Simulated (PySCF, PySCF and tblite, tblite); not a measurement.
# C₆H₉FO₂: conformers and averaged spectra, part 2 of 4

PySCF and tblite. Atoms count from 0.

### 5 Shieldings, conformer 1: mPW1PW91/pcSseg-1 in benzene

Job settings and geometry (Å):

```
{"job": {"xc": "mPW1PW91", "basis": "pcSseg-1", "solvent": "benzene", "kind": "nmr", "pop": true}, "charge": 0, "multiplicity": 1}
C      1.706888     0.758559    -0.462786
C      1.310100    -0.710606    -0.396252
C     -0.146702    -0.908013     0.025888
F     -0.440227    -2.261002    -0.050534
C     -0.512026    -0.375507     1.416139
O     -1.066716     0.909902     1.221012
C     -1.775611     0.900513     0.004684
C     -1.108216    -0.123796    -0.887446
O     -1.290316    -0.305352    -2.054465
H      1.522670     1.259114     0.484538
H      1.144599     1.272629    -1.239341
H      2.765091     0.840667    -0.696718
H      1.942280    -1.246981     0.315089
H      1.429235    -1.175856    -1.377363
H     -1.246913    -1.054823     1.872404
H      0.343827    -0.269466     2.082598
H     -2.823046     0.591504     0.152982
H     -1.763678     1.904833    -0.422086
```

The log of the run:

```text
coarse grid: 15360 points
cycle   1  E = -483.8847013632  dE =  1.406e+00  |g| = 1.031e+00  |ddm| = 3.768e+00
cycle   2  E = -483.3787600620  dE =  5.059e-01  |g| = 1.958e+00  |ddm| = 2.249e+00
cycle   3  E = -484.0688750067  dE = -6.901e-01  |g| = 2.209e-01  |ddm| = 1.670e+00
cycle   4  E = -484.0772158385  dE = -8.341e-03  |g| = 9.713e-02  |ddm| = 2.281e-01
cycle   5  E = -484.0787378862  dE = -1.522e-03  |g| = 2.228e-02  |ddm| = 7.617e-02
cycle   6  E = -484.0788345095  dE = -9.662e-05  |g| = 6.198e-03  |ddm| = 1.966e-02
cycle   7  E = -484.0788416428  dE = -7.133e-06  |g| = 1.253e-03  |ddm| = 4.593e-03
final grid: 149616 points
cycle   8  E = -484.1634802915  dE = -5.278e-05  |g| = 1.153e-02  |ddm| = 3.525e-02
cycle   9  E = -484.1634321215  dE =  4.817e-05  |g| = 2.003e-02  |ddm| = 2.059e-02
cycle  10  E = -484.1635044520  dE = -7.233e-05  |g| = 2.312e-03  |ddm| = 1.394e-02
cycle  11  E = -484.1635054560  dE = -1.004e-06  |g| = 3.778e-04  |ddm| = 1.695e-03
cycle  12  E = -484.1635054750  dE = -1.897e-08  |g| = 1.820e-04  |ddm| = 4.144e-04
cycle  13  E = -484.1635054814  dE = -6.393e-09  |g| = 2.548e-05  |ddm| = 1.503e-04
cycle  14  E = -484.1635054815  dE = -1.423e-10  |g| = 6.598e-06  |ddm| = 3.030e-05
converged SCF energy = -484.1635054815

GIAO shielding tensors (ppm)
atom      isotropic    diamagn.    paramagn.     s11        s22        s33       span
  0 C      177.487     250.372     -72.885    172.481    173.316    186.663     14.182
  1 C      152.605     247.845     -95.240    140.494    147.765    169.557     29.062
  2 C       88.158     249.495    -161.337     53.459     83.050    127.966     74.507
  3 F      356.511     474.086    -117.575    312.303    344.711    412.519    100.216
  4 C      106.867     246.664    -139.798     73.877     97.861    148.862     74.985
  5 O      318.529     397.542     -79.012    261.034    327.069    367.484    106.450
  6 C      109.848     248.943    -139.096     92.663    101.848    135.032     42.370
  7 C      -38.081     252.407    -290.487   -108.334    -75.404     69.496    177.830
  8 O     -301.499     399.363    -700.862   -921.802   -390.195    407.501   1329.303
  9 H       30.665      31.540      -0.876     25.682     30.805     35.507      9.825
 10 H       31.132      31.502      -0.370     26.862     30.145     36.388      9.526
 11 H       30.549      28.462       2.087     25.841     27.317     38.489     12.648
 12 H       29.810      30.659      -0.849     26.187     28.330     34.914      8.727
 13 H       29.463      30.856      -1.393     25.388     28.092     34.910      9.522
 14 H       27.245      29.309      -2.065     22.636     27.506     31.592      8.957
 15 H       27.177      30.285      -3.108     24.619     26.818     30.094      5.475
 16 H       27.343      27.346      -0.003     23.182     26.044     32.803      9.622
 17 H       27.460      28.596      -1.136     24.345     25.861     32.173      7.828
```

Wall time 32 s (1 thread of Arm Neoverse V1, shared host); peak memory 1 GiB.

Key values: HOMO -7.40 eV, LUMO -1.32 eV; dipole 2.49 D.

### 6 Single-point energy, conformer 1: B3LYP/def2-SVP in benzene

The job, as its differences from that of step 5:

```diff
@@ -1,2 +1,2 @@
-{"job": {"xc": "mPW1PW91", "basis": "pcSseg-1", "solvent": "benzene", "kind": "nmr", "pop": true}, "charge": 0, "multiplicity": 1}
+{"job": {"xc": "B3LYP", "basis": "def2-SVP", "solvent": "benzene", "kind": "sp"}, "charge": 0, "multiplicity": 1}
 C      1.706888     0.758559    -0.462786
```

The log of the run:

```text
coarse grid: 15360 points
cycle   1  E = -483.6436032150  dE =  1.309e+00  |g| = 1.084e+00  |ddm| = 4.542e+00
cycle   2  E = -482.9633807535  dE =  6.802e-01  |g| = 2.172e+00  |ddm| = 3.538e+00
cycle   3  E = -483.8522567026  dE = -8.889e-01  |g| = 2.581e-01  |ddm| = 2.644e+00
cycle   4  E = -483.8645313577  dE = -1.227e-02  |g| = 1.104e-01  |ddm| = 3.490e-01
cycle   5  E = -483.8666174494  dE = -2.086e-03  |g| = 2.885e-02  |ddm| = 1.150e-01
cycle   6  E = -483.8667902226  dE = -1.728e-04  |g| = 6.986e-03  |ddm| = 3.373e-02
cycle   7  E = -483.8667995886  dE = -9.366e-06  |g| = 1.645e-03  |ddm| = 6.811e-03
final grid: 149616 points
cycle   8  E = -483.9624833976  dE = -5.313e-05  |g| = 8.630e-03  |ddm| = 4.836e-02
cycle   9  E = -483.9624552593  dE =  2.814e-05  |g| = 1.486e-02  |ddm| = 2.059e-02
cycle  10  E = -483.9624982439  dE = -4.298e-05  |g| = 2.194e-03  |ddm| = 1.468e-02
cycle  11  E = -483.9624991949  dE = -9.510e-07  |g| = 3.505e-04  |ddm| = 2.129e-03
cycle  12  E = -483.9624992135  dE = -1.861e-08  |g| = 1.496e-04  |ddm| = 5.017e-04
cycle  13  E = -483.9624992178  dE = -4.311e-09  |g| = 2.681e-05  |ddm| = 1.625e-04
cycle  14  E = -483.9624992180  dE = -1.550e-10  |g| = 7.259e-06  |ddm| = 4.723e-05
converged SCF energy = -483.9624992180
```

Run time: 13 s. Hardware: 1 thread of Arm Neoverse V1, shared host; peak memory 0.66 GiB.

In short: HOMO -6.93 eV, LUMO -1.34 eV; dipole 2.25 D.

### 7 Shieldings, conformer 2: mPW1PW91/pcSseg-1 in benzene

Job settings and geometry (Å):

```
{"job": {"xc": "mPW1PW91", "basis": "pcSseg-1", "solvent": "benzene", "kind": "nmr", "pop": false}, "charge": 0, "multiplicity": 1}
C      2.277446     0.488549    -0.315715
C      1.121541     0.081758     0.589833
C     -0.005867    -0.621136    -0.175411
F      0.495642    -1.740317    -0.811307
C     -1.195748    -1.000923     0.716507
O     -2.059587     0.115434     0.696939
C     -2.025567     0.660879    -0.601718
C     -0.666700     0.331521    -1.184887
O     -0.208660     0.727512    -2.215910
H      2.697593    -0.388922    -0.800607
H      3.054891     0.968785     0.272729
H      1.945359     1.179208    -1.086349
H      0.693267     0.953742     1.088386
H      1.480706    -0.611369     1.354645
H     -1.688319    -1.890923     0.297773
H     -0.921710    -1.190137     1.754124
H     -2.795028     0.207098    -1.246169
H     -2.208016     1.735560    -0.543901
```

The log of the run:

```text
coarse grid: 15360 points
cycle   1  E = -483.8836246926  dE =  1.411e+00  |g| = 1.033e+00  |ddm| = 3.771e+00
cycle   2  E = -483.3736364594  dE =  5.100e-01  |g| = 1.963e+00  |ddm| = 2.190e+00
cycle   3  E = -484.0694175430  dE = -6.958e-01  |g| = 2.185e-01  |ddm| = 1.624e+00
cycle   4  E = -484.0775338238  dE = -8.116e-03  |g| = 9.819e-02  |ddm| = 2.251e-01
cycle   5  E = -484.0790912163  dE = -1.557e-03  |g| = 2.177e-02  |ddm| = 7.500e-02
cycle   6  E = -484.0791843410  dE = -9.312e-05  |g| = 6.012e-03  |ddm| = 1.910e-02
cycle   7  E = -484.0791911462  dE = -6.805e-06  |g| = 1.300e-03  |ddm| = 4.672e-03
final grid: 149616 points
cycle   8  E = -484.1639400497  dE = -3.682e-05  |g| = 1.181e-02  |ddm| = 3.024e-02
cycle   9  E = -484.1638864561  dE =  5.359e-05  |g| = 2.092e-02  |ddm| = 2.119e-02
cycle  10  E = -484.1639653275  dE = -7.887e-05  |g| = 2.280e-03  |ddm| = 1.421e-02
cycle  11  E = -484.1639663214  dE = -9.939e-07  |g| = 3.035e-04  |ddm| = 1.620e-03
cycle  12  E = -484.1639663324  dE = -1.099e-08  |g| = 1.682e-04  |ddm| = 3.555e-04
cycle  13  E = -484.1639663380  dE = -5.622e-09  |g| = 1.633e-05  |ddm| = 1.337e-04
cycle  14  E = -484.1639663381  dE = -4.798e-11  |g| = 7.675e-06  |ddm| = 1.914e-05
converged SCF energy = -484.1639663381

GIAO shielding tensors (ppm)
atom      isotropic    diamagn.    paramagn.     s11        s22        s33       span
  0 C      177.841     246.586     -68.745    170.758    176.213    186.552     15.794
  1 C      152.945     249.911     -96.965    135.080    155.549    168.208     33.128
  2 C       88.682     249.399    -160.717     50.809     83.340    131.897     81.088
  3 F      384.223     475.750     -91.527    343.747    381.105    427.816     84.069
  4 C      105.891     246.594    -140.703     75.416     96.208    146.049     70.632
  5 O      322.674     397.426     -74.752    260.378    345.004    362.641    102.263
  6 C      109.920     249.310    -139.390     90.777    100.420    138.562     47.785
  7 C      -35.686     252.664    -288.350   -104.771    -72.176     69.890    174.660
  8 O     -306.583     399.781    -706.364   -932.204   -385.015    397.471   1329.675
  9 H       30.353      29.721       0.632     25.675     29.168     36.216     10.541
 10 H       30.813      28.124       2.689     25.863     28.150     38.426     12.563
 11 H       30.375      30.575      -0.200     24.915     29.953     36.257     11.342
 12 H       29.930      32.335      -2.405     24.960     30.685     34.145      9.184
 13 H       29.651      31.552      -1.901     24.491     29.561     34.901     10.410
 14 H       27.302      29.682      -2.380     22.959     27.656     31.290      8.331
 15 H       27.427      29.972      -2.544     24.295     27.319     30.668      6.373
 16 H       27.376      27.346       0.030     23.227     26.263     32.638      9.411
 17 H       27.367      28.409      -1.042     24.111     25.972     32.017      7.905
```

Wall time 30 s (1 thread of Arm Neoverse V1, shared host); peak memory 1.1 GiB.

This run: HOMO -7.36 eV, LUMO -1.24 eV; dipole 2.33 D.

### 8 Single-point energy, conformer 2: B3LYP/def2-SVP in benzene

The job, as its differences from that of step 7:

```diff
@@ -1,2 +1,2 @@
-{"job": {"xc": "mPW1PW91", "basis": "pcSseg-1", "solvent": "benzene", "kind": "nmr", "pop": false}, "charge": 0, "multiplicity": 1}
+{"job": {"xc": "B3LYP", "basis": "def2-SVP", "solvent": "benzene", "kind": "sp"}, "charge": 0, "multiplicity": 1}
 C      2.277446     0.488549    -0.315715
```

The log of the run:

```text
coarse grid: 15360 points
cycle   1  E = -483.6440231055  dE =  1.313e+00  |g| = 1.082e+00  |ddm| = 4.532e+00
cycle   2  E = -482.9635370043  dE =  6.805e-01  |g| = 2.170e+00  |ddm| = 3.235e+00
cycle   3  E = -483.8531640729  dE = -8.896e-01  |g| = 2.552e-01  |ddm| = 2.408e+00
cycle   4  E = -483.8651068163  dE = -1.194e-02  |g| = 1.111e-01  |ddm| = 3.357e-01
cycle   5  E = -483.8672215826  dE = -2.115e-03  |g| = 2.803e-02  |ddm| = 1.074e-01
cycle   6  E = -483.8673867695  dE = -1.652e-04  |g| = 6.741e-03  |ddm| = 3.202e-02
cycle   7  E = -483.8673955760  dE = -8.806e-06  |g| = 1.652e-03  |ddm| = 6.756e-03
final grid: 149616 points
cycle   8  E = -483.9633967233  dE = -4.278e-05  |g| = 8.954e-03  |ddm| = 4.241e-02
cycle   9  E = -483.9633627137  dE =  3.401e-05  |g| = 1.602e-02  |ddm| = 2.108e-02
cycle  10  E = -483.9634126274  dE = -4.991e-05  |g| = 2.258e-03  |ddm| = 1.451e-02
cycle  11  E = -483.9634136663  dE = -1.039e-06  |g| = 2.719e-04  |ddm| = 2.058e-03
cycle  12  E = -483.9634136759  dE = -9.514e-09  |g| = 1.456e-04  |ddm| = 3.768e-04
cycle  13  E = -483.9634136800  dE = -4.138e-09  |g| = 1.793e-05  |ddm| = 1.427e-04
cycle  14  E = -483.9634136800  dE = -5.934e-11  |g| = 8.236e-06  |ddm| = 2.896e-05
converged SCF energy = -483.9634136800
```

Wall time 13 s (1 thread of Arm Neoverse V1, shared host); peak memory 0.67 GiB.

Key values: HOMO -6.90 eV, LUMO -1.28 eV; dipole 2.12 D.

### 9 Shieldings, conformer 3: mPW1PW91/pcSseg-1 in benzene

Job settings and geometry (Å):

```
{"job": {"xc": "mPW1PW91", "basis": "pcSseg-1", "solvent": "benzene", "kind": "nmr", "pop": false}, "charge": 0, "multiplicity": 1}
C      2.372034     0.011191     0.348087
C      1.017979     0.703272     0.453278
C     -0.012165     0.131280    -0.524870
F      0.487862     0.206009    -1.812599
C     -0.494260    -1.291375    -0.219840
O     -1.645883    -1.148965     0.586950
C     -2.347017    -0.008820     0.149632
C     -1.319656     0.940476    -0.426224
O     -1.474014     2.083672    -0.738875
H      2.739261     0.059872    -0.673709
H      2.307424    -1.032940     0.644070
H      3.087118     0.507949     0.998268
H      1.130648     1.765336     0.223668
H      0.613419     0.607039     1.462758
H     -0.735401    -1.795803    -1.166893
H      0.222023    -1.891810     0.338622
H     -3.066325    -0.260713    -0.645975
H     -2.891806     0.420649     0.991995
```

The log of the run:

```text
coarse grid: 15360 points
cycle   1  E = -483.8846592866  dE =  1.407e+00  |g| = 1.033e+00  |ddm| = 3.776e+00
cycle   2  E = -483.3745335746  dE =  5.101e-01  |g| = 1.964e+00  |ddm| = 2.264e+00
cycle   3  E = -484.0703164339  dE = -6.958e-01  |g| = 2.172e-01  |ddm| = 1.688e+00
cycle   4  E = -484.0783225035  dE = -8.006e-03  |g| = 9.816e-02  |ddm| = 2.278e-01
cycle   5  E = -484.0798797673  dE = -1.557e-03  |g| = 2.164e-02  |ddm| = 7.770e-02
cycle   6  E = -484.0799723123  dE = -9.255e-05  |g| = 6.003e-03  |ddm| = 1.932e-02
cycle   7  E = -484.0799790353  dE = -6.723e-06  |g| = 1.407e-03  |ddm| = 4.532e-03
final grid: 149616 points
cycle   8  E = -484.1644230483  dE = -3.834e-05  |g| = 1.189e-02  |ddm| = 3.028e-02
cycle   9  E = -484.1643731645  dE =  4.988e-05  |g| = 2.046e-02  |ddm| = 2.158e-02
cycle  10  E = -484.1644486660  dE = -7.550e-05  |g| = 2.389e-03  |ddm| = 1.446e-02
cycle  11  E = -484.1644497498  dE = -1.084e-06  |g| = 3.107e-04  |ddm| = 1.706e-03
cycle  12  E = -484.1644497612  dE = -1.146e-08  |g| = 1.760e-04  |ddm| = 3.595e-04
cycle  13  E = -484.1644497674  dE = -6.178e-09  |g| = 2.049e-05  |ddm| = 1.478e-04
cycle  14  E = -484.1644497675  dE = -8.561e-11  |g| = 6.476e-06  |ddm| = 2.459e-05
converged SCF energy = -484.1644497675

GIAO shielding tensors (ppm)
atom      isotropic    diamagn.    paramagn.     s11        s22        s33       span
  0 C      177.447     246.201     -68.754    168.155    175.919    188.266     20.111
  1 C      155.671     250.140     -94.469    144.611    153.189    169.213     24.602
  2 C       87.775     249.137    -161.362     54.388     84.947    123.991     69.602
  3 F      378.086     476.381     -98.295    324.372    389.514    420.372     95.999
  4 C      110.894     247.490    -136.596     78.455     99.029    155.199     76.744
  5 O      323.809     397.470     -73.662    260.454    341.622    369.350    108.896
  6 C      111.096     249.072    -137.977     92.900    101.563    138.825     45.925
  7 C      -37.271     252.058    -289.330   -108.412    -71.380     67.978    176.390
  8 O     -289.504     398.600    -688.104   -887.985   -385.230    404.704   1292.688
  9 H       30.386      29.641       0.745     25.319     29.565     36.274     10.955
 10 H       30.723      30.011       0.712     25.564     29.830     36.774     11.210
 11 H       30.527      27.821       2.706     25.760     27.580     38.241     12.481
 12 H       29.706      31.881      -2.175     24.558     29.168     35.391     10.833
 13 H       30.235      32.254      -2.019     25.952     29.741     35.010      9.058
 14 H       27.558      30.146      -2.588     23.007     27.974     31.694      8.687
 15 H       27.115      30.862      -3.747     23.280     27.511     30.553      7.274
 16 H       27.405      27.145       0.260     23.314     26.034     32.866      9.552
 17 H       27.395      27.871      -0.475     23.945     25.930     32.311      8.365
```

Wall time 30 s (1 thread of Arm Neoverse V1, shared host); peak memory 1.1 GiB.

In short: HOMO -7.40 eV, LUMO -1.24 eV; dipole 2.42 D.

### 10 Single-point energy, conformer 3: B3LYP/def2-SVP in benzene

The job, as its differences from that of step 9:

```diff
@@ -1,2 +1,2 @@
-{"job": {"xc": "mPW1PW91", "basis": "pcSseg-1", "solvent": "benzene", "kind": "nmr", "pop": false}, "charge": 0, "multiplicity": 1}
+{"job": {"xc": "B3LYP", "basis": "def2-SVP", "solvent": "benzene", "kind": "sp"}, "charge": 0, "multiplicity": 1}
 C      2.372034     0.011191     0.348087
```

The log of the run:

```text
coarse grid: 15360 points
cycle   1  E = -483.6441458567  dE =  1.309e+00  |g| = 1.085e+00  |ddm| = 4.544e+00
cycle   2  E = -482.9590667434  dE =  6.851e-01  |g| = 2.177e+00  |ddm| = 3.386e+00
cycle   3  E = -483.8541164603  dE = -8.950e-01  |g| = 2.545e-01  |ddm| = 2.539e+00
cycle   4  E = -483.8659804663  dE = -1.186e-02  |g| = 1.115e-01  |ddm| = 3.424e-01
cycle   5  E = -483.8681150178  dE = -2.135e-03  |g| = 2.797e-02  |ddm| = 1.122e-01
cycle   6  E = -483.8682801787  dE = -1.652e-04  |g| = 6.782e-03  |ddm| = 3.255e-02
cycle   7  E = -483.8682889527  dE = -8.774e-06  |g| = 1.814e-03  |ddm| = 6.630e-03
final grid: 149616 points
cycle   8  E = -483.9637297988  dE = -4.230e-05  |g| = 9.093e-03  |ddm| = 3.641e-02
cycle   9  E = -483.9636984971  dE =  3.130e-05  |g| = 1.561e-02  |ddm| = 2.144e-02
cycle  10  E = -483.9637464895  dE = -4.799e-05  |g| = 2.323e-03  |ddm| = 1.477e-02
cycle  11  E = -483.9637475756  dE = -1.086e-06  |g| = 2.827e-04  |ddm| = 2.140e-03
cycle  12  E = -483.9637475862  dE = -1.066e-08  |g| = 1.521e-04  |ddm| = 3.963e-04
cycle  13  E = -483.9637475908  dE = -4.542e-09  |g| = 2.160e-05  |ddm| = 1.524e-04
cycle  14  E = -483.9637475909  dE = -9.891e-11  |g| = 7.266e-06  |ddm| = 3.483e-05
converged SCF energy = -483.9637475909
```

Run time: 13 s. Hardware: 1 thread of Arm Neoverse V1, shared host; peak memory 0.66 GiB.

In short: HOMO -6.92 eV, LUMO -1.27 eV; dipole 2.19 D.

### 11 Shieldings, conformer 4: mPW1PW91/pcSseg-1 in benzene

Job settings and geometry (Å):

```
{"job": {"xc": "mPW1PW91", "basis": "pcSseg-1", "solvent": "benzene", "kind": "nmr", "pop": false}, "charge": 0, "multiplicity": 1}
C      2.372888    -0.164697    -0.463433
C      1.096694    -0.845412     0.017071
C     -0.008449     0.159513     0.325926
F      0.425346     0.996855     1.349130
C     -0.509898     1.003965    -0.845867
O     -1.892191     1.233032    -0.637827
C     -2.436017     0.148997     0.073555
C     -1.304111    -0.526043     0.811997
O     -1.374533    -1.429284     1.591823
H      3.157523    -0.903867    -0.599806
H      2.706983     0.563300     0.271078
H      2.209748     0.346003    -1.409436
H      1.294264    -1.402907     0.935077
H      0.727256    -1.547031    -0.733347
H     -0.019636     1.976658    -0.891048
H     -0.352667     0.463117    -1.789671
H     -3.202676     0.519409     0.758428
H     -2.899283    -0.585291    -0.604675
```

The log of the run:

```text
coarse grid: 15360 points
cycle   1  E = -483.8797994162  dE =  1.401e+00  |g| = 1.041e+00  |ddm| = 3.765e+00
cycle   2  E = -483.3688889012  dE =  5.109e-01  |g| = 1.971e+00  |ddm| = 2.345e+00
cycle   3  E = -484.0688291518  dE = -6.999e-01  |g| = 2.159e-01  |ddm| = 1.732e+00
cycle   4  E = -484.0766402142  dE = -7.811e-03  |g| = 1.004e-01  |ddm| = 2.327e-01
cycle   5  E = -484.0782448947  dE = -1.605e-03  |g| = 2.223e-02  |ddm| = 8.142e-02
cycle   6  E = -484.0783445466  dE = -9.965e-05  |g| = 6.058e-03  |ddm| = 2.092e-02
cycle   7  E = -484.0783517004  dE = -7.154e-06  |g| = 1.354e-03  |ddm| = 4.690e-03
final grid: 149616 points
cycle   8  E = -484.1635163215  dE = -4.438e-05  |g| = 1.195e-02  |ddm| = 3.248e-02
cycle   9  E = -484.1634639339  dE =  5.239e-05  |g| = 2.084e-02  |ddm| = 2.297e-02
cycle  10  E = -484.1635423806  dE = -7.845e-05  |g| = 2.346e-03  |ddm| = 1.518e-02
cycle  11  E = -484.1635434379  dE = -1.057e-06  |g| = 3.603e-04  |ddm| = 1.741e-03
cycle  12  E = -484.1635434555  dE = -1.755e-08  |g| = 1.814e-04  |ddm| = 4.357e-04
cycle  13  E = -484.1635434617  dE = -6.232e-09  |g| = 2.574e-05  |ddm| = 1.558e-04
cycle  14  E = -484.1635434618  dE = -1.475e-10  |g| = 6.082e-06  |ddm| = 3.126e-05
converged SCF energy = -484.1635434618

GIAO shielding tensors (ppm)
atom      isotropic    diamagn.    paramagn.     s11        s22        s33       span
  0 C      176.897     246.599     -69.702    166.863    176.445    187.383     20.519
  1 C      155.528     249.405     -93.877    146.248    151.383    168.955     22.707
  2 C       88.891     248.870    -159.980     59.663     90.970    116.039     56.376
  3 F      367.559     477.899    -110.340    317.805    372.815    412.056     94.251
  4 C      105.497     248.240    -142.743     78.162     95.084    143.245     65.084
  5 O      321.001     396.063     -75.061    248.940    333.901    380.163    131.223
  6 C      110.829     249.843    -139.014     90.866    102.613    139.009     48.143
  7 C      -36.751     251.173    -287.925   -106.369    -66.926     63.041    169.410
  8 O     -296.340     399.774    -696.114   -904.844   -389.528    405.353   1310.197
  9 H       30.561      27.807       2.754     25.665     27.713     38.305     12.640
 10 H       30.325      29.879       0.446     25.591     29.481     35.904     10.313
 11 H       30.987      30.072       0.916     25.915     30.209     36.838     10.924
 12 H       29.455      31.808      -2.353     24.530     28.688     35.147     10.617
 13 H       30.578      32.287      -1.709     26.623     29.351     35.761      9.139
 14 H       26.910      30.238      -3.328     22.826     27.656     30.247      7.421
 15 H       27.560      31.393      -3.834     21.897     29.385     31.397      9.500
 16 H       27.007      26.979       0.028     23.271     25.770     31.979      8.708
 17 H       27.546      27.949      -0.403     23.538     26.195     32.907      9.369
```

Run time: 30 s. Hardware: 1 thread of Arm Neoverse V1, shared host; peak memory 1.1 GiB.

This run: HOMO -7.45 eV, LUMO -1.40 eV; dipole 2.88 D.

[end of part 2 of 4]
